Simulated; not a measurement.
# Si2BH5NOF: geometry optimisation

Method: RKS wB97M-V/def2-SVP; program: unnamed code.

### 1 The starting structure

SMILES `N[SiH](F)[SiH]1BO1`, 11 atoms, charge 0, spin multiplicity 1.

Atoms are counted from 1 here; the program's logs count them from 0.

Bond lengths: N1–Si2 1.720 Å, N1–H7 1.022 Å, N1–H8 1.023 Å, Si2–F3 1.652 Å, Si2–Si4 2.343 Å, Si2–H9 1.500 Å, Si4–B5 1.944 Å, Si4–O6 1.865 Å, Si4–H10 1.505 Å, B5–O6 1.333 Å, B5–H11 1.211 Å. Angles: Si2–N1–H7 122.9°, Si2–N1–H8 120.4°, H7–N1–H8 112.4°, N1–Si2–F3 115.8°, N1–Si2–Si4 101.9°, N1–Si2–H9 108.6°, F3–Si2–Si4 109.2°, F3–Si2–H9 105.1°, Si4–Si2–H9 116.6°, Si2–Si4–B5 118.4°, Si2–Si4–O6 102.7°, Si2–Si4–H10 117.4°, B5–Si4–O6 40.9°, B5–Si4–H10 120.6°, O6–Si4–H10 107.7°, Si4–B5–O6 66.4°, Si4–B5–H11 160.7°, O6–B5–H11 132.9° and more.

Geometry (Å):

```
N    -1.3307   -0.2303   -1.0645
Si    0.3646   -0.3157   -1.3410
F     0.9710    0.7641   -2.4349
Si    1.2254    0.1720    0.7825
B     0.0909   -0.1331    2.3309
O    -0.2272    0.9640    1.6431
H    -2.0191   -0.6052   -1.7203
H    -1.7209    0.5003   -0.4639
H     0.6910   -1.6669   -1.9037
H     2.3824    1.1320    0.8585
H    -0.3621   -0.6380    3.3339
```

### 2 Relaxation

Contents of input.yaml:

```yaml
crystal:
  periodic: [false, false, false]
  atoms:
    - { symbol: "N", position_ang: [-1.330725, -0.230332, -1.064454] }
    - { symbol: Si, position_ang: [0.364579, -0.315737, -1.340983] }
    - { symbol: F, position_ang: [0.970952, 0.764065, -2.434875] }
    - { symbol: Si, position_ang: [1.225375, 0.172004, 0.782521] }
    - { symbol: B, position_ang: [0.090934, -0.133139, 2.330903] }
    - { symbol: O, position_ang: [-0.227166, 0.963999, 1.643053] }
    - { symbol: H, position_ang: [-2.019059, -0.605163, -1.720285] }
    - { symbol: H, position_ang: [-1.7209, 0.500296, -0.463925] }
    - { symbol: H, position_ang: [0.691025, -1.666937, -1.90369] }
    - { symbol: H, position_ang: [2.382422, 1.131984, 0.858484] }
    - { symbol: H, position_ang: [-0.362137, -0.63804, 3.333851] }
basis:
  gaussian: { orbitals: def2-SVP }
hamiltonian:
  xc: { name: wB97M-V }
output:
  forces: true
relax:
  f_tol: 0.003
  max_steps: 120
```

The run is started by

```
$ dft run input.yaml --threads 1 --pin off --max-ram 2560MiB --backend cpu --events-out ev --progress --plain --runs-dir out
```

What time and memory should one allow on 1 thread of Intel Xeon 6975P-C (Granite Rapids), shared host?

About 2.1 min, with a peak of 0.44 GiB.
